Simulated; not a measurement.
This script drives the program, Python API.

The script, `tib2.py`:
```python
"""TiB2 on common prototypes, each relaxed."""

import csv
import warnings

import dft
import numpy as np
import spglib

XC = "pbe"
SCF_TOL = 1e-09
CUTOFF_EV = 550
K_SPACING = 0.15
SMEARING = "gaussian"
SIGMA = 0.1


def rutile(A, B, a):
    return (
        dft.Lattice.from_parameters(a, a, 0.65 * a, alpha=90, beta=90, gamma=90)
        .space_group(136)
        .atom(A, [0, 0, 0])
        .atom(B, [0.305, 0.305, 0])
    )


def fluorite(A, B, a):
    return (
        dft.Lattice.fcc(a)
        .space_group(225)
        .atom(A, [0, 0, 0])
        .atom(B, [0.25, 0.25, 0.25])
        .primitive()
    )


def alb2(A, B, a):
    return (
        dft.Lattice.from_parameters(a, a, 1.1 * a, alpha=90, beta=90, gamma=120)
        .space_group(191)
        .atom(A, [0, 0, 0])
        .atom(B, [1 / 3, 2 / 3, 0.5])
    )


def run_phase(name, crystal):
    calc = (
        crystal.calculation()
        .functional(XC)
        .scf(tolerance=SCF_TOL)
        .basis(CUTOFF_EV)
        .kpoints(spacing=K_SPACING)
        .occupations(SMEARING, width=SIGMA)
        .stress()
        .band_table()
    )
    calc = calc.relax(force_tolerance=0.02, cell=True)
    return calc.run(threads=1)

def relaxed_twice(name, crystal):
    # the second pass draws mesh and plane waves anew for the relaxed cell
    first = run_phase(name, crystal)
    again = dft.Crystal(lattice=dft.Lattice.of(first.lattice.cell_ang))
    for site in first.report["lattice"]["sites"]:
        again = again.atom(site["symbol"], site["position_frac"])
    return run_phase(name, again)


def pressure_gpa(outcome):
    return float(np.trace(outcome.report["stress_gpa"]) / 3)


def volume_per_atom(outcome):
    return abs(np.linalg.det(outcome.lattice.cell_ang)) / len(outcome.lattice.sites)


def space_group(outcome):
    sites = outcome.report["lattice"]["sites"]
    kinds = sorted({site["symbol"] for site in sites})
    cell = (outcome.lattice.cell_ang, [site["position_frac"] for site in sites], [kinds.index(site["symbol"]) for site in sites])
    return spglib.get_spacegroup(cell, symprec=0.01)

# a is a first guess in angstrom
warnings.simplefilter("ignore", dft.DeckWarning)

phases = {}
phases["rutile"] = rutile("Ti", "B", 4.48)
phases["fluorite"] = fluorite("Ti", "B", 4.76)
phases["AlB2"] = alb2("Ti", "B", 3.0)

done = {}
for name, crystal in phases.items():
    done[name] = relaxed_twice(name, crystal)
    print(f"{name}: {done[name].report['energy_sigma0_ev']:.4f} eV, {len(done[name].lattice.sites)} atoms")

energy = {name: o.report["energy_sigma0_ev"] / len(o.lattice.sites) for name, o in done.items()}
lowest = min(energy.values())
rows = [(name, len(o.lattice.sites), 1000 * (energy[name] - lowest), pressure_gpa(o), volume_per_atom(o), space_group(o)) for name, o in done.items()]
rows.sort(key=lambda row: row[2])
with open("prototypes.csv", "w", newline="") as handle:
    writer = csv.writer(handle)
    writer.writerow(["phase", "atoms", "dE (meV/atom)", "P (GPa)", "V (A^3/atom)", "space group"])
    writer.writerows([round(v, 4) if isinstance(v, float) else v for v in row] for row in rows)
print(open("prototypes.csv").read())
print("lowest in energy:", rows[0][0])
```

It is started by `python tib2.py`. How long does it take on 1 thread of Arm Neoverse V1, with other jobs on the host, and how much memory does it need?

It took about 9.9 min, with a peak of 0.69 GiB, for 6 runs of the engine.

```console
$ python tib2.py
rutile: -5619.6221 eV, 6 atoms
fluorite: -2809.5312 eV, 3 atoms
AlB2: -2814.6997 eV, 3 atoms
phase,atoms,dE (meV/atom),P (GPa),V (A^3/atom),space group
AlB2,3,0.0,-0.0036,8.5558,P6/mmm (191)
rutile,6,1629.551,0.0015,12.3315,P4_2/mnm (136)
fluorite,3,1722.8359,0.0174,11.0348,Fm-3m (225)

lowest in energy: AlB2
```

By space group at the end of each run: P6/mmm (+0 meV an atom, 8.6 Å³), P4_2/mnm (+1630 meV an atom, 12.3 Å³) and Fm-3m (+1723 meV an atom, 11.0 Å³).

Notes:
- Absolute energies stand on the zero of these potentials, so only differences at equal settings mean something.
- The program warned that this SCF threshold is loose for forces or stresses.
- Pressure is positive in compression.
- The cells are built on prototypes, so most aren't the phase found in nature. Rows bear the name of their start, and a relaxation keeps or raises the symmetry. Differences under about 40 meV an atom lie within the error of mesh and functional.
- The script silences the warnings on its input, which a real study should read.
